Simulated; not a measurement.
# 216-atom supercell of zincblende BP with displaced atoms

Aim: forces and frontier levels of a cell whose atoms are off their sites, by PBE and HSE06.

Program: an electronic-structure code, PAW, plane waves. These are calculated values, not measurements.

## 1. Starting point

216 atoms (108 B, 108 P); a = 13.561 Å, b = 13.561 Å, c = 13.561 Å, α = 90.00°, β = 90.00°, γ = 90.00°. All atoms were shaken off their sites by about 0.06 Å along each axis.

Plan of the steps: (2) PBE single point at the single k point (¼, ¼, ¼), on 1 × data-centre GPU with 4 threads; (3) HSE06 single point at the single k point (¼, ¼, ¼), on 1 × data-centre GPU with 4 threads.

## 2. PBE single point

The input, in.yaml:

```yaml
crystal:
  lattice:
    - [13.560568, 0.000000, 0.000000]
    - [0.000000, 13.560568, 0.000000]
    - [0.000000, 0.000000, 13.560568]
  atoms:
    - { symbol: B, position: [0.996837, 0.998679, 0.003174] }
    - { symbol: B, position: [0.001274, 0.995913, 0.328100] }
    - { symbol: B, position: [0.000971, 0.995235, 0.666236] }
    - { symbol: B, position: [0.998853, 0.336500, 0.991710] }
    # ... 212 atom lines left out here ...
  symmetry: { detect: false }
kpoints:
  mp_grid: { grid: [1, 1, 1], shift: [0.25, 0.25, 0.25] }
hamiltonian:
  xc: pbe
scf:
  occupations: { method: fermi_dirac, width: 0.01 }
output:
  forces: true
  eigenvalues: true
  populations: true
  eigenstates: { kpoints: [[0.25, 0.25, 0.25]], e_range: [-6.0, 6.0], localisation: true }
```

## 3. HSE06 on the same atoms

Edit in.yaml of step 2 so:

```diff
@@ -15,3 +15,3 @@
 hamiltonian:
-  xc: pbe
+  xc: hse06
 scf:
```

**Question.** What will these runs give? Wanted: for each run, top filled to lowest empty; force change.

**Answer**, as computed:

| level | time | top filled to lowest empty (eV) | force change (eV/Å rms) |
| --- | --- | --- | --- |
| PBE | 34 s (GPU) | 1.35 | 0 |
| HSE06 | 5.9 min (GPU) | 2.06 | 0.096 |

**In words.** At the same k points, PBE gives a spacing 0.71 eV smaller than the 2.06 eV of HSE06. Exact exchange costs time: HSE06 ran about 10 times as long as PBE on the same kind of device. HSE06 forces are 6 % stiffer than those of PBE by the slope, and differ by 0.10 eV/Å rms. With one k point the spacing samples only the states that fold onto it, so it can exceed the gap over the zone.
